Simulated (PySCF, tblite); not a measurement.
# C4H8BrGa: geometry, infrared bands and NMR shifts

Wanted: the infrared bands and NMR shifts of C4H8BrGa (`[CH3][Ga]([CH3])/[CH]=C\Br`), by calculation.

Computed with tblite 0.8.0 and PySCF 2.14.0, with density-fitted response routines of our own, on a single molecule in the gas phase. Atoms are numbered from 0 throughout.

## Step 1: The starting structure

14 atoms, charge 0, multiplicity 1; geometry from: force field or distance geometry start.

Bonds of the start (Å): C0–Ga1 1.98, Ga1–C2 1.81, Ga1–C3 2.10, C3–C4 1.31, C4–Br5 1.92, C0–H6 1.11, C0–H7 1.12, C0–H8 1.13, C2–H9 1.10, C2–H10 1.11, C2–H11 1.13, C3–H12 1.11, C4–H13 1.11.

## Step 2: Relaxing the molecule with GFN2-xTB

Job settings and geometry (Å):

```
{"job": {"kind": "relax", "xc": "GFN2-xTB", "basis": "xTB"}, "charge": 0, "multiplicity": 1}
C     -1.515000     1.571500     0.147800
Ga    -0.347000    -0.017600     0.333600
C     -1.064200    -1.634600    -0.028700
C      1.732400     0.247100     0.256700
C      2.539500     0.049500    -0.754000
Br     1.871900    -0.535000    -2.461800
H     -1.628300     1.489300    -0.953100
H     -1.216700     2.629600     0.372600
H     -2.454000     1.289700     0.705500
H     -0.393200    -2.392000     0.412700
H     -1.153700    -1.743100    -1.127700
H     -2.077500    -1.765500     0.450400
H      2.077300     0.576500     1.262900
H      3.627700     0.234000    -0.644000
```

Launch:

```
> OMP_NUM_THREADS=1 python probes_run.py task.json out
```

This one command runs all jobs of the session in turn.

The log of the run:

```text
step      E/eV     max force
  0    -484.58958    4.648
  1    -485.01648    1.626
  2    -485.12690    0.946
  3    -485.19747    0.635
  4    -485.26796    0.877
  5    -485.33548    0.850
  6    -485.38534    0.645
  7    -485.43292    0.724
  8    -485.46999    0.485
  9    -485.49997    0.436
 10    -485.52954    0.482
 11    -485.54929    0.514
 12    -485.56271    0.435
 13    -485.57566    0.275
 14    -485.58940    0.344
 15    -485.60554    0.396
 16    -485.62316    0.501
 17    -485.63884    0.411
 18    -485.65418    0.336
 19    -485.67060    0.283
 20    -485.68143    0.243
 21    -485.68650    0.206
 22    -485.68976    0.151
 23    -485.69222    0.142
 24    -485.69404    0.113
 25    -485.69571    0.134
 26    -485.69731    0.115
 27    -485.69906    0.118
 28    -485.70104    0.117
 29    -485.70337    0.146
 30    -485.70646    0.161
 31    -485.71069    0.189
 32    -485.71507    0.191
 33    -485.71847    0.161
 34    -485.72165    0.182
 35    -485.72649    0.214
 36    -485.73476    0.341
 37    -485.74571    0.414
 38    -485.75448    0.363
 39    -485.75978    0.199
 40    -485.76261    0.136
 41    -485.76515    0.164
 42    -485.76773    0.179
 43    -485.76972    0.143
 44    -485.77110    0.117
 45    -485.77203    0.073
 46    -485.77263    0.067
 47    -485.77307    0.060
 48    -485.77338    0.049
 49    -485.77359    0.033
 50    -485.77373    0.028
 51    -485.77382    0.029
 52    -485.77390    0.028
 53    -485.77398    0.022
 54    -485.77405    0.024
 55    -485.77411    0.019
 56    -485.77417    0.020
 57    -485.77425    0.021
 58    -485.77435    0.030
 59    -485.77450    0.035
 60    -485.77468    0.034
 61    -485.77486    0.026
 62    -485.77499    0.023
 63    -485.77509    0.024
 64    -485.77523    0.027
 65    -485.77547    0.035
 66    -485.77583    0.046
 67    -485.77623    0.050
 68    -485.77656    0.046
 69    -485.77684    0.044
 70    -485.77708    0.038
 71    -485.77734    0.036
 72    -485.77754    0.031
 73    -485.77767    0.030
 74    -485.77776    0.027
 75    -485.77788    0.024
 76    -485.77808    0.031
 77    -485.77835    0.037
 78    -485.77862    0.042
 79    -485.77874    0.020
 80    -485.77884    0.020
 81    -485.77891    0.019
 82    -485.77900    0.026
 83    -485.77907    0.029
 84    -485.77920    0.029
 85    -485.77938    0.040
 86    -485.77967    0.046
 87    -485.78001    0.044
 88    -485.78038    0.046
 89    -485.78078    0.046
 90    -485.78134    0.076
 91    -485.76722    0.458
 92    -485.78193    0.076
 93    -485.78235    0.067
 94    -485.78203    0.212
 95    -485.78389    0.051
 96    -485.78438    0.045
 97    -485.78454    0.112
 98    -485.78517    0.052
 99    -485.78552    0.050
100    -485.78724    0.051
101    -485.78747    0.046
102    -485.78769    0.034
103    -485.78806    0.029
104    -485.78830    0.033
105    -485.78840    0.027
106    -485.78846    0.021
107    -485.78851    0.019
108    -485.78857    0.022
109    -485.78866    0.028
110    -485.78876    0.022
111    -485.78887    0.020
112    -485.78892    0.022
113    -485.78898    0.021
114    -485.78900    0.010
```

The steps of the relaxation: (not every step is listed)

| step | energy from step 0 (eV) | largest force (eV/Å) |
| --- | --- | --- |
| 0 | 0.0000 | 4.6483 |
| 1 | -0.4269 | 1.6265 |
| 2 | -0.5373 | 0.9455 |
| 3 | -0.6079 | 0.6351 |
| 4 | -0.6784 | 0.8772 |
| 5 | -0.7459 | 0.8499 |
| 6 | -0.7958 | 0.6445 |
| 7 | -0.8433 | 0.7241 |
| 8 | -0.8804 | 0.4854 |
| 18 | -1.0646 | 0.3364 |
| 28 | -1.1115 | 0.1170 |
| 38 | -1.1649 | 0.3635 |
| 48 | -1.1838 | 0.0488 |
| 58 | -1.1848 | 0.0298 |
| 68 | -1.1870 | 0.0462 |
| 78 | -1.1890 | 0.0422 |
| 88 | -1.1908 | 0.0461 |
| 98 | -1.1956 | 0.0525 |
| 108 | -1.1990 | 0.0225 |
| 109 | -1.1991 | 0.0278 |
| 110 | -1.1992 | 0.0223 |
| 111 | -1.1993 | 0.0197 |
| 112 | -1.1993 | 0.0222 |
| 113 | -1.1994 | 0.0211 |
| 114 | -1.1994 | 0.0097 |

Close pairs (by a distance rule), those that changed most:

| bond | before (Å) | after (Å) | change (Å) |
| --- | --- | --- | --- |
| Ga1–Br5 | 3.606 | 2.749 | -0.857 |
| Ga1–C2 | 1.806 | 2.035 | +0.229 |
| C0–Ga1 | 1.981 | 2.035 | +0.054 |
| C2–H11 | 1.128 | 1.093 | -0.036 |
| C0–H8 | 1.128 | 1.093 | -0.035 |
| Ga1–C3 | 2.098 | 2.063 | -0.035 |
| C4–H13 | 1.109 | 1.080 | -0.029 |
| C3–H12 | 1.114 | 1.086 | -0.028 |

The next job starts from the end point, and lists it.

## Step 3: Infrared spectrum with GFN2-xTB

Job settings and geometry (Å):

```
{"job": {"kind": "ir", "xc": "GFN2-xTB", "basis": "xTB"}, "charge": 0, "multiplicity": 1}
C     -1.377147     1.685896    -0.172578
Ga    -0.331762    -0.040316     0.085946
C     -1.002147    -1.956007    -0.062832
C      1.631260     0.202986     0.670642
C      2.331535     0.257682    -0.445768
Br     1.325548     0.080710    -2.103936
H     -2.026295     1.613131    -1.050587
H     -0.704334     2.536591    -0.317274
H     -2.013135     1.907657     0.687904
H     -0.180504    -2.654422    -0.246364
H     -1.714029    -2.045770    -0.888929
H     -1.514654    -2.276868     0.847607
H      2.187082     0.302640     1.597829
H      3.387906     0.385617    -0.628805
```

The log of the run:

```text
mode    cm-1     km/mol
  1      50.6      0.09
  2      69.7      0.26
  3      78.0      0.92
  4      91.8      0.06
  5      99.3      0.17
  6     113.3      2.27
  7     136.7      8.60
  8     269.6     28.07
  9     307.9      3.94
 10     453.1      3.57
 11     481.6     44.76
 12     526.5     54.67
 13     599.5      1.55
 14     600.2     17.38
 15     601.8     32.90
 16     635.5    186.06
 17     663.7    140.70
 18     689.7     67.95
 19     882.1      0.06
 20    1057.1     17.88
 21    1188.1     53.28
 22    1274.6      0.20
 23    1281.7      0.37
 24    1438.9      2.29
 25    1443.6      0.54
 26    1449.2      0.05
 27    1452.5      2.02
 28    1583.2     91.60
 29    2930.8     21.60
 30    2932.6      7.09
 31    2936.1     20.17
 32    2938.3     32.39
 33    2948.5     55.17
 34    2951.3     15.51
 35    3000.6     30.42
 36    3042.5     27.94
```

Which atoms move in the most intense modes:

| cm⁻¹ | km/mol | atoms |
| --- | --- | --- |
| 482 | 44.8 | C2 21 %, C0 21 %, C4 19 %, Ga1 14 % |
| 526 | 54.7 | C0 31 %, C2 30 %, Ga1 25 % |
| 636 | 186.1 | H11 20 %, H8 19 %, H6 13 %, H10 11 % |
| 664 | 140.7 | H7 23 %, H9 21 %, H10 14 %, H6 13 % |
| 690 | 68.0 | H13 43 %, H12 33 %, C4 17 % |
| 1188 | 53.3 | H13 56 %, H12 23 %, C3 11 %, C4 10 % |
| 1583 | 91.6 | C3 51 %, C4 46 % |
| 2948 | 55.2 | H11 78 %, H8 13 % |

## Step 4: Nuclear shieldings: PBE0/pcSseg-1

The job, as its differences from that of step 3:

```diff
@@ -1,2 +1,2 @@
-{"job": {"kind": "ir", "xc": "GFN2-xTB", "basis": "xTB"}, "charge": 0, "multiplicity": 1}
+{"job": {"kind": "nmr", "xc": "PBE0", "basis": "pcSseg-1"}, "charge": 0, "multiplicity": 1}
 C     -1.377147     1.685896    -0.172578
```

With the program's defaults for keys left out, this is: GIAO PBE0/pcSseg-1 NMR shielding, non-relativistic, gas phase.

The log of the run:

```text
coarse grid: 55248 points
cycle   1  E = -4654.8417441066  dE = -1.421e+00  |g| = 1.270e+00  |ddm| = 3.604e+00
cycle   2  E = -4654.7463498714  dE =  9.539e-02  |g| = 1.341e+00  |ddm| = 1.379e+00
cycle   3  E = -4654.9738563909  dE = -2.275e-01  |g| = 2.102e-01  |ddm| = 9.660e-01
cycle   4  E = -4654.9797146937  dE = -5.858e-03  |g| = 1.040e-01  |ddm| = 2.151e-01
cycle   5  E = -4654.9823619080  dE = -2.647e-03  |g| = 1.608e-02  |ddm| = 8.817e-02
cycle   6  E = -4654.9824042899  dE = -4.238e-05  |g| = 2.603e-03  |ddm| = 1.187e-02
cycle   7  E = -4654.9824053958  dE = -1.106e-06  |g| = 1.237e-03  |ddm| = 3.163e-03
final grid: 114176 points
cycle   8  E = -4654.9824199685  dE =  2.081e-07  |g| = 1.571e-03  |ddm| = 2.751e-03
cycle   9  E = -4654.9824194762  dE =  4.923e-07  |g| = 2.073e-03  |ddm| = 3.133e-03
cycle  10  E = -4654.9824206016  dE = -1.125e-06  |g| = 1.388e-04  |ddm| = 1.847e-03
cycle  11  E = -4654.9824206072  dE = -5.589e-09  |g| = 1.914e-05  |ddm| = 1.570e-04
cycle  12  E = -4654.9824206072  dE = -4.366e-11  |g| = 7.449e-06  |ddm| = 1.617e-05
converged SCF energy = -4654.9824206072

GIAO shielding tensors (ppm)
atom      isotropic    diamagn.    paramagn.     s11        s22        s33       span
  0 C      184.664     251.722     -67.058    174.977    184.933    194.081     19.105
  1 Ga    1330.464    2636.139   -1305.674   1114.441   1293.057   1583.895    469.454
  2 C      184.929     251.679     -66.750    174.997    185.629    194.160     19.164
  3 C       16.903     258.354    -241.450   -104.293     11.765    143.238    247.531
  4 C       45.963     252.817    -206.853    -62.751     84.320    116.320    179.071
  5 Br    2080.658    3127.007   -1046.349   1625.057   1797.926   2818.991   1193.934
  6 H       31.123      29.645       1.478     26.818     28.546     38.005     11.187
  7 H       31.015      30.159       0.855     25.914     29.522     37.608     11.694
  8 H       31.419      29.316       2.103     26.663     27.726     39.869     13.206
  9 H       31.006      30.108       0.898     25.825     29.576     37.616     11.791
 10 H       31.147      29.622       1.525     26.800     28.553     38.088     11.288
 11 H       31.422      29.290       2.132     26.695     27.670     39.903     13.208
 12 H       23.989      30.704      -6.716     22.490     24.557     24.918      2.428
 13 H       24.884      29.437      -4.553     19.838     25.382     29.431      9.592
```

It took 86 s on 1 thread of Intel Xeon at 2.50GHz, shared host; peak memory 0.82 GiB.

Shifts follow as δ = σ(reference) − σ, with reference shieldings (ppm) from runs at the same level and on the same kind of geometry: 1H TMS 31.72, 13C TMS 186.9, 79Br HBr 2622. The references are single molecules in the gas phase. Atoms listed in one row are averaged.

| atoms | environment | σ (ppm) | δ (ppm) |
| --- | --- | --- | --- |
| C3 | alkene CH | 16.9 | 170.0 |
| C4 | alkene CH | 46.0 | 141.0 |
| C0, C2 | methyl carbon bonded to Ga | 184.8 | 2.1 |
| H12 | hydrogen on an alkene CH | 23.99 | 7.73 |
| H13 | hydrogen on an alkene CH | 24.88 | 6.83 |
| H6, H7, H8, H9, H10, H11 | hydrogen on a methyl carbon bonded to Ga | 31.19 | 0.53 |
| Ga1 |  | 1330 | – |
| Br5 |  | 2081 | 541 |

The run also stored atomic charges by several schemes (e):

| atoms | Mulliken | IAO | Hirshfeld | ESP fit |
| --- | --- | --- | --- | --- |
| C0, C2 | -0.68 | -0.71 | -0.25 | -0.82 |
| Ga1 | 1.04 | 0.72 | 0.42 | 0.87 |
| C3 | -0.44 | -0.41 | -0.18 | -0.48 |
| C4 | -0.09 | -0.20 | -0.06 | -0.21 |
| Br5 | -0.19 | 0.06 | 0.05 | -0.04 |

Mayer bond orders: C0–Ga1 0.91, Ga1–C2 0.91, Ga1–C3 0.62, C3–C4 1.88, C4–Br5 0.92.

## Step 5: Outcome

| quantity | value |
| --- | --- |
| strongest single infrared mode (GFN2-xTB) | 636 cm⁻¹, 186 km/mol |
| zero-point energy (GFN2-xTB) | 61.8 kcal/mol |
| 13C shifts against TMS (PBE0/pcSseg-1, means over atoms taken as alike) | 170.0, 141.0, 2.1 ppm |
| 1H shifts against TMS (PBE0/pcSseg-1, means over atoms taken as alike) | 7.73, 6.83, 0.53 ppm |
| 79Br shifts against HBr (PBE0/pcSseg-1) | 541 ppm |
| shieldings of Ga (PBE0/pcSseg-1) | Ga1 1330.5 ppm |

What this shows: The optimisation took 114 steps and gained 1.199 eV; among the close pairs (by a distance rule), Ga1–Br5 changed most, from 3.606 to 2.749 Å. No mode is imaginary among the 36: a minimum at this level. The strongest single mode, at 636 cm⁻¹, is spread over many atoms; the largest shares are those of H11, H8. GFN2-xTB is a fitted tight-binding method: band positions and strengths are rough. Its intensities can rank the bands wrongly. C4 stands next to heavy halogen, whose spin-orbit shielding this run leaves out, so the computed shift lies too far downfield, most of all for carbon beside Br or I. At PBE0/pcSseg-1: The widest tensor belongs to Br5: span 1194 ppm, with a paramagnetic part of -1046 ppm. Spin-orbit coupling is left out, which matters for shieldings and couplings at and beside the heavy atoms.
